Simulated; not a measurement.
# SrPtS6: the cost of one run

Program: an electronic-structure code. Level of theory: DFT PBE, scalar-relativistic, plane waves, PAW. These are calculated values, not measurements.

2 further runs of the same task are left out: 2 set aside as unsound or not needed. Runs told in other sessions of the task aren't counted.

## (1) The system as given

The structure is cubic, space group Fm-3m (No. 225). The conventional cell has a = 9.789 Å, b = 9.789 Å, c = 9.789 Å, α = 90.00°, β = 90.00°, γ = 90.00°. Sr (site symmetry m-3m) has 6 S at 2.38 Å in its first shell of neighbours. Pt (site symmetry m-3m) has 6 S at 2.51 Å in its first shell of neighbours. S (site symmetry 4mm) is surrounded by 1 Sr at 2.38 Å and 1 Pt at 2.51 Å.

Coordinates:

```
CELL_PARAMETERS angstrom
0.00000 4.89452 4.89452
4.89452 0.00000 4.89452
4.89452 4.89452 0.00000
ATOMIC_POSITIONS crystal
Sr 0.00000 0.00000 0.00000
Pt 0.50000 0.50000 0.50000
S 0.24318 0.24318 0.75682
S 0.75682 0.75682 0.24318
S 0.75682 0.24318 0.24318
S 0.24318 0.75682 0.75682
S 0.24318 0.75682 0.24318
S 0.75682 0.24318 0.75682
```

This is candidate A: ZrTiF6 type (Fm-3m, No. 225).

(A quick probe on a coarse mesh, which set the mesh and smearing, is not shown.)

## (3) Coarse relaxation (candidate A)

File input.yaml:

```yaml
crystal:
  lattice:
    - [0.0, 4.8945161742, 4.8945161742]
    - [4.8945161742, 0.0, 4.8945161742]
    - [4.8945161742, 4.8945161742, 0.0]
  atoms:
    - { symbol: Sr, position: [0.0, 0.0, 0.0] }
    - { symbol: Pt, position: [0.5, 0.5, 0.5] }
    - { symbol: S, position: [0.24318, 0.24318, 0.75682] }
    - { symbol: S, position: [0.75682, 0.75682, 0.24318] }
    - { symbol: S, position: [0.75682, 0.24318, 0.24318] }
    - { symbol: S, position: [0.24318, 0.75682, 0.75682] }
    - { symbol: S, position: [0.24318, 0.75682, 0.24318] }
    - { symbol: S, position: [0.75682, 0.24318, 0.75682] }
basis:
  ecutwfc: 420
kpoints:
  mp_grid: { grid: [4, 4, 4] }
hamiltonian:
  xc: pbe
scf:
  occupations: { method: gaussian, width: 0.1 }
  lower_state_search: "off"
output:
  forces: true
  stress: true
  eigenvalues: true
relax:
  adjacent_minimum: "off"
  f_tol: 0.04
  max_steps: 70
  cell: { stress_tol: 0.4 }
```

Started as:

```bash
dft run input.yaml --threads 1 --pin off --max-ram 2560MiB --backend cpu --events-out ev --progress --plain --runs-dir out
```

Q: Estimate wall time and peak memory on 1 thread of Arm Neoverse V2, shared host.

About 27 s, with a peak of 0.47 GiB.
